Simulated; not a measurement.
# BaC4: one candidate of a structure search

Aim: relax a trial structure of BaC4 and see where it ends.

Computed with an electronic-structure code (DFT PBE, scalar-relativistic, plane waves, PAW, unless a step's input says otherwise).

**1. The starting structure**

It takes space group Pmmm (No. 47, orthorhombic). The conventional cell has a = 2.456 Å, b = 4.254 Å, c = 4.311 Å, α = 90.00°, β = 90.00°, γ = 90.00°. Ba (site symmetry mmm) has 2 Ba at 2.46 Å and 12 C at 2.58 Å as nearest neighbours. C (site symmetry m2m) is surrounded by 3 C at 1.42 Å.

Coordinates:

```
CELL_PARAMETERS angstrom
2.45602 0.00000 0.00000
0.00000 4.25395 0.00000
0.00000 0.00000 4.31079
ATOMIC_POSITIONS crystal
Ba 0.50000 0.50000 0.50000
C 0.00000 0.33333 0.00000
C 0.50000 0.83333 0.00000
C 0.50000 0.16667 0.00000
C 0.00000 0.66667 0.00000
```

Recipe of the guess: Ba between sheets of the C type, stage 1 (Pmmm, No. 47). 

**2. A first look at the guess**

Contents of input.yaml:

```yaml
crystal:
  lattice:
    - [2.45601802, 0.0, 0.0]
    - [0.0, 4.25394797, 0.0]
    - [0.0, 0.0, 4.31078888]
  atoms:
    - { symbol: Ba, position: [0.5, 0.5, 0.5] }
    - { symbol: C, position: [0.0, 0.33333333, 0.0] }
    - { symbol: C, position: [0.5, 0.83333333, 0.0] }
    - { symbol: C, position: [0.5, 0.16666667, 0.0] }
    - { symbol: C, position: [0.0, 0.66666667, 0.0] }
basis:
  ecutwfc: 420
kpoints:
  mp_grid: { grid: [8, 4, 4] }
hamiltonian:
  xc: pbe
scf:
  occupations: { method: gaussian, width: 0.1 }
  lower_state_search: "off"
output:
  forces: true
  stress: true
  eigenvalues: true
```

On the command line:

```sh
dft run input.yaml --threads 1 --pin off --max-ram 2048MiB --backend cpu --events-out ev --progress --plain --runs-dir out
```

What it wrote (excerpt; [...] marks lines left out):

```text
Warning: RAYON_NUM_THREADS=1 ignored (pool sized by the plan → 1); use --threads N
[...]
Pseudopotentials: kind: paw
Pseudopotential: Ba, paw, valence charge 10, recommended cutoff 420 eV (normal), Ba.paw
Pseudopotential: C, paw, valence charge 4, recommended cutoff 420 eV (normal), C.paw
Functional definition: PBE
[...]
Crystal: 5 atoms, lattice volume = 45.038 Å³
Basis set: ecut = 420 eV, 849 PW (Γ), exchange–correlation on 36×60×60 points (8 copies of the dense FFT grid, shifted against one another)
Bands: 18, of which v1, the nominal top of the filled ones, is band 13 counted from 1 (12 counted from 0)
Symmetry: 8 space group operations
Space group: Pmmm (ITA 47), of the structure as read, at distance tolerance 3.6e-5 Å
k-points: 45 of 128
[...]
SCF iter   1: F=—  HF=-6947.856644 eV  |F-HF|=—  |Δ(HF+E_count)|=         —  Δρ=1.25e-2  dr2=7.59e-2  ethr=1.77e-3  ⟨swp⟩=8.9  Hψ=5896  notcnv=0
[...]
SCF iter   8: F=-6947.839949 eV  HF=-6947.839949 eV  |F-HF|=5.88e-10  |Δ(HF+E_count)|=   3.20e-8  Δρ=5.07e-6  dr2=1.12e-8  ethr=3.85e-10  ⟨swp⟩=8.8  Hψ=4788  notcnv=0
[...]
SCF converged after 8 iterations
Free energy (F): -6947.839949 eV
[...]
E sigma→0 (E₀):  -6947.837202 eV
Entropy (-TS):   -0.005493 eV (-1.099 meV/atom)
Fermi energy:    16.804144 eV
[...]
--- Forces (eV/Å), atoms counted from 1 ---
  atom   1  Ba     0.00000000     0.00000000     0.00000000
  atom   2  C      0.00000000    -1.28872588    -0.00000000
  atom   3  C      0.00000000     1.77961671     0.00000000
  atom   4  C      0.00000000    -1.77961671    -0.00000000
  atom   5  C      0.00000000     1.28872588     0.00000000
[...]
--- Stress (GPa, compression-positive) ---
      119.018791       0.000000      -0.000000
        0.000000      36.530771       0.000000
       -0.000000       0.000000      89.382110
  P = ⅓ Tr σ = 81.6439 GPa (816.439 kbar)
--- Band table (eV; the first three rows and the last of 45) ---
  k-point 0: bands = ["-13.6386", "-4.7358", "-0.8738", "-0.2170", "1.1458", "3.6137", "7.7112", "10.2172", "10.4432", "10.6276", "11.6706", "11.6910", "15.6808", "16.7960", "18.2560", "22.0686", "22.5310", "22.6782"]
[...]
```

Run time: 3 s. Hardware: 1 thread of Arm Neoverse V1, shared host; peak memory 0.31 GiB.

Read-out: pressure 81.6 GPa, largest force 1.78 eV/Å, gap on this mesh none (metal). A cheap, loose relaxation comes first.

**3. Coarse relaxation**

Changes to input.yaml since step 2:

```diff
@@ -24 +24,6 @@
   eigenvalues: true
+relax:
+  adjacent_minimum: "off"
+  f_tol: 0.04
+  max_steps: 70
+  cell: { stress_tol: 0.4 }
```

On the command line:

```sh
dft run input.yaml --threads 1 --pin off --max-ram 2048MiB --backend cpu --events-out ev --progress --plain --runs-dir out
```

What it wrote:

```text
Warning: RAYON_NUM_THREADS=1 ignored (pool sized by the plan → 1); use --threads N
Engine: dft, aarch64-unknown-linux-gnu
[... 4 set-up lines as earlier in the session ...]
  parameter kappa = 0.804
  parameter beta = 0.06672455060314922
  exchange = pbe_x(kappa = kappa, mu = beta*pi^2/3)
  correlation = pbe_c(beta = beta)
Crystal: 5 atoms, lattice volume = 45.038 Å³
Basis set: ecut = 420 eV, 849 PW (Γ), exchange–correlation on 36×60×60 points (8 copies of the dense FFT grid, shifted against one another)
Bands: 18, of which v1, the nominal top of the filled ones, is band 13 counted from 1 (12 counted from 0)
[... 2 set-up lines as earlier in the session ...]
k-points: 45 of 128
Non-local potential: Ba, projectors of the file, l = 0: 3, l = 1: 2, l = 2: 2, l = 3: 2
Non-local potential: C, projectors of the file, l = 0: 2, l = 1: 2, l = 2: 1
PAW form: soft (Blöchl's): semilocal exchange-correlation on the pseudo side does not see the compensation charge
PAW one-centre angular grid: Ba, 194 points (default); XC on 64 Gauss nodes
PAW one-centre angular grid: C, 110 points (default); XC on 64 Gauss nodes
Initial density: superposition of atomic densities (neutral atoms: chi_scale 0, normalization atom), corrected by the library's trained network
Initial wavefunctions: pseudopotential atomic-orbital guess
Functional: x = pbe(κ = 0.804, μ = 0.2195149727645171), c = pbe(β = 0.06672455060314922)
SCF iter   1: F=—  HF=-6947.856644 eV  |F-HF|=—  |Δ(HF+E_count)|=         —  Δρ=1.25e-2  dr2=7.59e-2  ethr=1.77e-3  ⟨swp⟩=8.9  Hψ=5896  notcnv=0
preconditioner: auto → none  [metal: Δε(μ)=0.082 eV  Ē_g=15.242 eV  σ=0.100 eV  W_gap=0.39  n_scr=8 (ndim 8)  ℏωp=27.5 eV  f_vac=0.000  D(μ)=1.12/eV (n_scr^D=8)  sad-step TF]
SCF iter   2: F=—  HF=-6947.844897 eV  |F-HF|=—  |Δ(HF+E_count)|=   1.17e-2  Δρ=7.34e-3  dr2=2.33e-2  ethr=2.92e-4  ⟨swp⟩=1.9  Hψ=1267  notcnv=0  defer=14
SCF iter   3: F=—  HF=-6947.840157 eV  |F-HF|=—  |Δ(HF+E_count)|=   4.74e-3  Δρ=1.05e-3  dr2=1.11e-3  ethr=8.97e-5  ⟨swp⟩=2.6  Hψ=1462  notcnv=0  defer=14
SCF iter   4: F=—  HF=-6947.839955 eV  |F-HF|=—  |Δ(HF+E_count)|=   2.02e-4  Δρ=6.22e-4  dr2=2.66e-4  ethr=4.27e-6  ⟨swp⟩=2.1  Hψ=1233  notcnv=0  defer=14
SCF iter   5: F=—  HF=-6947.839912 eV  |F-HF|=—  |Δ(HF+E_count)|=   4.29e-5  Δρ=2.16e-4  dr2=2.14e-5  ethr=1.02e-6  ⟨swp⟩=2.1  Hψ=1180  notcnv=0  defer=15
SCF iter   6: F=—  HF=-6947.839949 eV  |F-HF|=—  |Δ(HF+E_count)|=   3.70e-5  Δρ=5.81e-5  dr2=2.42e-6  ethr=8.24e-8  ⟨swp⟩=2.0  Hψ=1252  notcnv=0  defer=20
SCF iter   7: F=—  HF=-6947.839949 eV  |F-HF|=—  |Δ(HF+E_count)|=   5.04e-7  Δρ=2.08e-5  dr2=1.59e-7  ethr=9.32e-9  ⟨swp⟩=2.2  Hψ=1216  notcnv=0  defer=23
SCF iter   8: F=-6947.839949 eV  HF=-6947.839949 eV  |F-HF|=5.98e-10  |Δ(HF+E_count)|=   3.20e-8  Δρ=5.06e-6  dr2=1.12e-8  ethr=3.85e-10  ⟨swp⟩=8.8  Hψ=4788  notcnv=0
SCF 1 converged in 8 iterations: F = -6947.839949 eV  dr2 = 1.12e-8
relax step   1: F+E_penalty+E_count = -6947.83994871 eV  Δ(F+E_penalty+E_count) = +0.000e0 eV  max|allowed force component| = 1.780e0 eV/Å  Δτ_max = 0.0000 Å  P = +81.644 GPa  Ω = 45.038 Å³  (8 SCF iters, dr2 threshold 1.00e-7 eV, accepted)
Crystal: 5 atoms, lattice volume = 49.534 Å³
Basis set: ecut = 420 eV, 993 PW (Γ), exchange–correlation on 36×60×60 points (8 copies of the dense FFT grid, shifted against one another)
Initial density: handed on by an earlier stage of this run
Initial wavefunctions: those handed on with the density
iter 1 solved again at ethr=1.08e-3 eV; its pass at ethr=3.10e-3 eV (dr2=2.81e-1 eV) is discarded
SCF iter   1: F=—  HF=-6949.966984 eV  |F-HF|=—  |Δ(HF+E_count)|=         —  Δρ=1.91e-2  dr2=2.86e-1  ethr=1.08e-3  ⟨swp⟩=1.1  Hψ=6219  notcnv=0
preconditioner: auto → none  [metal: Δε(μ)=0.071 eV  Ē_g=14.102 eV  σ=0.100 eV  W_gap=0.37  n_scr=8 (ndim 8)  ℏωp=25.8 eV  f_vac=0.000  D(μ)=1.06/eV (n_scr^D=4)]
SCF iter   2: F=—  HF=-6949.896412 eV  |F-HF|=—  |Δ(HF+E_count)|=   7.06e-2  Δρ=8.18e-3  dr2=5.61e-2  ethr=1.08e-3  ⟨swp⟩=3.0  Hψ=1618  notcnv=0
SCF iter   3: F=—  HF=-6949.882750 eV  |F-HF|=—  |Δ(HF+E_count)|=   1.37e-2  Δρ=3.45e-3  dr2=5.72e-3  ethr=2.16e-4  ⟨swp⟩=2.2  Hψ=1704  notcnv=0  defer=25
SCF iter   4: F=—  HF=-6949.882272 eV  |F-HF|=—  |Δ(HF+E_count)|=   4.77e-4  Δρ=1.54e-3  dr2=1.80e-3  ethr=2.20e-5  ⟨swp⟩=2.3  Hψ=1317  notcnv=0  defer=26
SCF iter   5: F=—  HF=-6949.881985 eV  |F-HF|=—  |Δ(HF+E_count)|=   2.87e-4  Δρ=5.49e-4  dr2=9.64e-5  ethr=6.91e-6  ⟨swp⟩=2.0  Hψ=1145  notcnv=0  defer=25
SCF iter   6: F=—  HF=-6949.882025 eV  |F-HF|=—  |Δ(HF+E_count)|=   3.94e-5  Δρ=1.67e-4  dr2=6.34e-6  ethr=3.71e-7  ⟨swp⟩=2.5  Hψ=1347  notcnv=0  defer=24
SCF iter   7: F=-6949.882030 eV  HF=-6949.882030 eV  |F-HF|=2.42e-7  |Δ(HF+E_count)|=   5.23e-6  Δρ=2.96e-5  dr2=1.64e-7  ethr=1.92e-9  ⟨swp⟩=7.6  Hψ=4909  notcnv=0
the search or the solves at the SCF's close seem to have found levels that the self-consistency loop had missed (the run counts 1). By its estimate they hold under 1e-12 electrons; where the run keeps them, the occupations were computed again with them
SCF 2 converged in 7 iterations: F = -6949.882030 eV  dr2 = 1.64e-7
relax step   2: F+E_penalty+E_count = -6949.88203034 eV  Δ(F+E_penalty+E_count) = -2.042e0 eV  max|allowed force component| = 6.260e-1 eV/Å  Δτ_max = 0.0120 Å  P = +42.016 GPa  Ω = 49.534 Å³  energy of the carried Pulay correction = -1.159e-2 eV  (7 SCF iters, dr2 threshold 5.00e-7 eV, accepted)
Crystal: 5 atoms, lattice volume = 53.872 Å³
Basis set: ecut = 420 eV, 1053 PW (Γ), exchange–correlation on 36×60×60 points (8 copies of the dense FFT grid, shifted against one another)
iter 1 solved again at ethr=6.51e-4 eV; its pass at ethr=3.10e-3 eV (dr2=1.69e-1 eV) is discarded
SCF iter   1: F=—  HF=-6950.852633 eV  |F-HF|=—  |Δ(HF+E_count)|=         —  Δρ=1.38e-2  dr2=1.70e-1  ethr=6.51e-4  ⟨swp⟩=1.3  Hψ=6593  notcnv=0
preconditioner: auto → Kerker (q_TF=auto, 2.416 Å⁻¹)  [metal: Δε(μ)=0.059 eV  Ē_g=13.661 eV  σ=0.100 eV  W_gap=0.31  n_scr=10 (ndim 8)  ℏωp=24.8 eV  f_vac=0.000  D(μ)=1.25/eV (n_scr^D=8)]
SCF iter   2: F=—  HF=-6950.819443 eV  |F-HF|=—  |Δ(HF+E_count)|=   3.32e-2  Δρ=7.63e-3  dr2=5.78e-2  ethr=6.51e-4  ⟨swp⟩=2.1  Hψ=985  notcnv=0
SCF iter   3: F=—  HF=-6950.806091 eV  |F-HF|=—  |Δ(HF+E_count)|=   1.34e-2  Δρ=2.01e-3  dr2=3.90e-3  ethr=2.22e-4  ⟨swp⟩=2.5  Hψ=1487  notcnv=0
SCF iter   4: F=—  HF=-6950.806038 eV  |F-HF|=—  |Δ(HF+E_count)|=   5.28e-5  Δρ=1.09e-3  dr2=1.20e-3  ethr=1.50e-5  ⟨swp⟩=2.5  Hψ=1469  notcnv=0
SCF iter   5: F=—  HF=-6950.805850 eV  |F-HF|=—  |Δ(HF+E_count)|=   1.89e-4  Δρ=3.23e-4  dr2=1.11e-4  ethr=4.63e-6  ⟨swp⟩=2.5  Hψ=1407  notcnv=0
SCF iter   6: F=—  HF=-6950.805748 eV  |F-HF|=—  |Δ(HF+E_count)|=   1.01e-4  Δρ=1.41e-4  dr2=1.11e-5  ethr=4.26e-7  ⟨swp⟩=2.2  Hψ=1316  notcnv=0
SCF iter   7: F=—  HF=-6950.805750 eV  |F-HF|=—  |Δ(HF+E_count)|=   2.13e-6  Δρ=2.73e-5  dr2=9.23e-7  ethr=4.26e-8  ⟨swp⟩=2.1  Hψ=1347  notcnv=0
SCF iter   8: F=-6950.805751 eV  HF=-6950.805751 eV  |F-HF|=4.95e-9  |Δ(HF+E_count)|=   1.61e-7  Δρ=7.85e-6  dr2=4.78e-8  ethr=1.92e-9  ⟨swp⟩=8.2  Hψ=4767  notcnv=0
SCF 3 converged in 8 iterations: F = -6950.805751 eV  dr2 = 4.78e-8
relax step   3: F+E_penalty+E_count = -6950.80575057 eV  Δ(F+E_penalty+E_count) = -9.237e-1 eV  max|allowed force component| = 1.101e-1 eV/Å  Δτ_max = 0.0056 Å  P = +17.108 GPa  Ω = 53.872 Å³  energy of the carried Pulay correction = -2.178e-2 eV  (8 SCF iters, dr2 threshold 5.00e-7 eV, accepted)
[... from here on, the SCF cycles and remarks between the steps are left out ...]
relax step   4: F+E_penalty+E_count = -6951.11394819 eV  Δ(F+E_penalty+E_count) = -3.082e-1 eV  max|allowed force component| = 2.564e-1 eV/Å  Δτ_max = 0.0010 Å  P = +3.807 GPa  Ω = 57.416 Å³  energy of the carried Pulay correction = -2.947e-2 eV  (8 SCF iters, dr2 threshold 5.00e-7 eV, accepted)
relax step   5: F+E_penalty+E_count = -6951.15153406 eV  Δ(F+E_penalty+E_count) = -3.759e-2 eV  max|allowed force component| = 8.555e-1 eV/Å  Δτ_max = 0.0156 Å  P = +1.380 GPa  Ω = 59.151 Å³  energy of the carried Pulay correction = -3.305e-2 eV  (7 SCF iters, dr2 threshold 5.00e-7 eV, accepted)
relax step   6: F+E_penalty+E_count = -6951.17285370 eV  Δ(F+E_penalty+E_count) = -2.132e-2 eV  max|allowed force component| = 6.008e-2 eV/Å  Δτ_max = 0.0089 Å  P = +0.092 GPa  Ω = 59.418 Å³  energy of the carried Pulay correction = -3.359e-2 eV  (6 SCF iters, dr2 threshold 5.00e-7 eV, accepted)
relax step   7: F+E_penalty+E_count = -6951.17298712 eV  Δ(F+E_penalty+E_count) = -1.334e-4 eV  max|allowed force component| = 6.675e-3 eV/Å  Δτ_max = 0.0010 Å  P = +0.004 GPa  Ω = 59.434 Å³  energy of the carried Pulay correction = -3.363e-2 eV  (4 SCF iters, dr2 threshold 5.00e-7 eV, accepted)
relax step   8: F+E_penalty+E_count = -6951.35936906 eV  Δ(F+E_penalty+E_count) = -1.864e-1 eV  max|allowed force component| = 1.247e-2 eV/Å  Δτ_max = 0.0000 Å  P = +2.945 GPa  Ω = 59.434 Å³  stress off target by 5.38e0 GPa  SCF on the basis re-selected at this cell (its energy is not comparable with the rows above)  (7 SCF iters)
relax step   9: F+E_penalty+E_count = -6951.38430604 eV  Δ(F+E_penalty+E_count) = -2.494e-2 eV  max|allowed force component| = 2.433e-2 eV/Å  Δτ_max = 0.0022 Å  P = -0.202 GPa  Ω = 61.697 Å³  energy of the carried Pulay correction = -6.339e-3 eV  (6 SCF iters, dr2 threshold 5.00e-7 eV, accepted)
relax step  10: F+E_penalty+E_count = -6951.38621206 eV  Δ(F+E_penalty+E_count) = -1.906e-3 eV  max|allowed force component| = 8.007e-3 eV/Å  Δτ_max = 0.0004 Å  P = +0.005 GPa  Ω = 61.382 Å³  energy of the carried Pulay correction = -5.356e-3 eV  (5 SCF iters, dr2 threshold 5.00e-7 eV, accepted)
iter 1 solved again at ethr=1.96e-6 eV; its pass at ethr=3.10e-3 eV (dr2=5.09e-4 eV) is discarded
SCF iter   1: F=—  HF=-6951.392243 eV  |F-HF|=—  |Δ(HF+E_count)|=         —  Δρ=2.22e-4  dr2=6.64e-6  ethr=1.96e-6  ⟨swp⟩=2.6  Hψ=7614  notcnv=0
preconditioner: auto → Kerker (q_TF=auto, 2.364 Å⁻¹)  [metal: Δε(μ)=0.023 eV  Ē_g=13.125 eV  σ=0.100 eV  W_gap=0.13  n_scr=10 (ndim 8)  ℏωp=23.2 eV  f_vac=0.000  D(μ)=1.88/eV (n_scr^D=10)]
SCF iter   2: F=—  HF=-6951.392280 eV  |F-HF|=—  |Δ(HF+E_count)|=   3.78e-5  Δρ=1.19e-4  dr2=1.58e-6  ethr=2.56e-8  ⟨swp⟩=2.2  Hψ=1385  notcnv=0
SCF iter   3: F=—  HF=-6951.392287 eV  |F-HF|=—  |Δ(HF+E_count)|=   6.77e-6  Δρ=1.23e-5  dr2=5.49e-8  ethr=6.07e-9  ⟨swp⟩=2.0  Hψ=1343  notcnv=0
SCF iter   4: F=—  HF=-6951.392287 eV  |F-HF|=—  |Δ(HF+E_count)|=   5.11e-8  Δρ=2.93e-6  dr2=1.34e-8  ethr=2.11e-10  ⟨swp⟩=2.7  Hψ=1311  notcnv=0
SCF iter   5: F=-6951.392287 eV  HF=-6951.392287 eV  |F-HF|=8.65e-10  |Δ(HF+E_count)|=  7.01e-10  Δρ=1.40e-6  dr2=2.61e-9  ethr=1.23e-11  ⟨swp⟩=3.7  Hψ=3784  notcnv=0
SCF 11 converged in 5 iterations: F = -6951.392287 eV  dr2 = 2.61e-9
relax step  11: F+E_penalty+E_count = -6951.39228729 eV  Δ(F+E_penalty+E_count) = -6.075e-3 eV  max|allowed force component| = 6.880e-3 eV/Å  Δτ_max = 0.0000 Å  P = +0.045 GPa  Ω = 61.382 Å³  stress off target by 2.44e-1 GPa  SCF on the basis re-selected at this cell (its energy is not comparable with the rows above)  (5 SCF iters)
basis re-selected at this cell: Δ(F+E_penalty+E_count) = -6.075e-3 eV, ΔP = +0.040 GPa vs the last step (what re-selecting the basis moved, of the pressure what is left beyond the Pulay correction that the steps carried, after the strain that the cell walked since its last selection, with what the two solves' SCF thresholds leave and, on support functions, any second-order correction that the steps lacked; it is no measure of the basis error at this ecutwfc). This SCF's stress stands 2.44e-1 GPa from its target on what of the cell is left free (relax.cell.stress_tol is 4.00e-1 GPa) and its largest allowed force component is 6.88e-3 eV/Å (relax.f_tol is 4.00e-2 eV/Å): within both
SCF converged after 5 iterations
Free energy (F): -6951.392287 eV
Harris-Foulkes:  -6951.392287 eV  (|F-HF|=8.65e-10)
Internal energy: -6951.382922 eV  (E = F + TS)
E sigma→0 (E₀):  -6951.387604 eV
Entropy (-TS):   -0.009366 eV (-1.873 meV/atom)
Fermi energy:    11.960512 eV
--- Per-component energies (eV) ---
  E_band       = 4.823201
  E_kinetic    = 533.823241
  E_local      = -788.066146  (includes V_loc(G=0)·N_el)
  E_nonlocal   = 164.221770
  E_hartree    = 266.851869
  E_xc         = -361.964380
  E_vxc        = -376.474369  (∫ρ·V_xc dr)
  E_paw        = -5622.991454  (= ΣΔE_a)
  E_vpaw       = -62.383962  (= ΣTr[D̂ρ^β])
  E_aug_tail   = 0.000027  (compensation charges beyond the density's cutoff)
  E_ewald      = -1143.257849
  E_smearing   = -0.009366  (= −TS)
  E_closure    = -0.000000  (closes the sum)
  Σ components = -6951.392287   (vs F -6951.392287, Δ=0.00e0)
--- Forces (eV/Å), atoms counted from 1 ---
  atom   1  Ba     0.00000000    -0.00000000     0.00000000
  atom   2  C      0.00000000    -0.00401531     0.00000000
  atom   3  C      0.00000000    -0.00688015    -0.00000000
  atom   4  C      0.00000000     0.00688015     0.00000000
  atom   5  C      0.00000000     0.00401531    -0.00000000
  max |Σ_I F_I| component: 8.67e-19 eV/Å
--- Stress (GPa, compression-positive) ---
       -0.080781       0.000000      -0.000000
        0.000000      -0.029387       0.000000
       -0.000000       0.000000       0.244040
  P = ⅓ Tr σ = 0.0446 GPa (0.446 kbar)
--- Band table (eV; the first three rows and the last of 45) ---
  k-point 0: bands = ["-17.8177", "-7.9642", "-3.2913", "-3.2158", "-1.9613", "-1.8232", "2.2085", "3.9352", "4.5977", "7.3572", "7.7358", "7.8061", "10.6470", "11.6425", "12.6035", "15.2943", "15.8123", "17.1818"]
  k-point 1: bands = ["-17.8120", "-8.1185", "-3.0499", "-3.0201", "-2.0678", "-1.7191", "2.2365", "3.8729", "3.8941", "7.3578", "7.8130", "8.1509", "10.2276", "12.2488", "12.7369", "14.9199", "15.8009", "16.7536"]
  k-point 2: bands = ["-17.8063", "-8.2582", "-2.8277", "-2.6826", "-2.5108", "-1.3195", "2.2659", "3.1054", "3.8519", "7.3584", "7.8178", "8.6348", "9.8292", "12.8736", "13.1680", "14.5093", "14.7375", "16.7668"]
  k-point 44: bands = ["-15.6676", "-6.1804", "-3.7612", "-3.5111", "-2.8849", "-1.7755", "-1.1742", "0.0188", "4.9213", "5.0418", "7.5705", "8.0966", "9.2503", "11.0980", "11.7309", "13.4875", "16.1416", "16.5078"]
--- Relaxed structure (9 steps of the walk, 9 accepted, 2 SCFs on fresh bases) ---
  F+E_penalty+E_count = -6951.39228729 eV   max|allowed force component| = 6.880e-3 eV/Å   (the final SCF, on the basis selected at the relaxed cell)
  cell:  # Å, volume = 61.3823 Å³
    - [2.678254073773363, 3.8222262554604214e-34, 9.971025014244578e-35]
    - [6.620290033660485e-34, 4.317841582144441, 5.816903373852082e-17]
    - [1.750108647558187e-34, 5.894628368018342e-17, 5.307923371426311]
  atoms:
    - { symbol: Ba, position: [0.5, 0.5, 0.49999999999999994] }
    - { symbol: C, position: [-2.6465659084646766e-35, 0.33070366260911305, -1.4405106549366818e-19] }
    - { symbol: C, position: [0.5, 0.8326738495430661, -3.612580922696676e-20] }
    - { symbol: C, position: [0.5, 0.16732615045693372, 3.6125809226967916e-20] }
    - { symbol: C, position: [1.69576260060885e-34, 0.669296337390887, 1.4405106549366818e-19] }
```

It took 38 s on 1 thread of Arm Neoverse V1, shared host; peak memory 0.35 GiB.

Step by step:

| step | E - E(step 1) (eV/cell) | largest force component (eV/Å) | pressure (GPa) | volume (Å³) |
| --- | --- | --- | --- | --- |
| 1 | 0.0000 | 1.7796 | 81.64 | 45.04 |
| 2 | -2.0421 | 0.6260 | 42.02 | 49.53 |
| 3 | -2.9658 | 0.1101 | 17.11 | 53.87 |
| 4 | -3.2740 | 0.2564 | 3.81 | 57.42 |
| 5 | -3.3116 | 0.8555 | 1.38 | 59.15 |
| 6 | -3.3329 | 0.0601 | 0.09 | 59.42 |
| 7 | -3.3330 | 0.0067 | 0.00 | 59.43 |
| 8 | -3.5194 | 0.0125 | 2.94 | 59.43 |
| 9 | -3.5444 | 0.0243 | -0.20 | 61.70 |
| 10 | -3.5463 | 0.0080 | 0.00 | 61.38 |
| 11 | -3.5523 | 0.0069 | 0.04 | 61.38 |

Step 1 is the start. Steps 8, 11 each repeat the geometry before them on a plane-wave basis chosen anew, so the energy can jump there without any move.

|  | before | after | change |
| --- | --- | --- | --- |
| a (Å) | 2.456 | 2.678 | +9.0 % |
| b (Å) | 4.254 | 4.318 | +1.5 % |
| c (Å) | 4.311 | 5.308 | +23.1 % |
| volume (Å³/atom) | 9.01 | 12.28 | +36.3 % |
| shortest distance (Å) | 1.418 | 1.445 | +1.9 % |
| space group (0.01 Å) | Pmmm | Pmmm | same |

Forces and stress were held to the start's 8 operations: a distortion of lower symmetry was not tested.

(Part 1 of 2 ends here.)
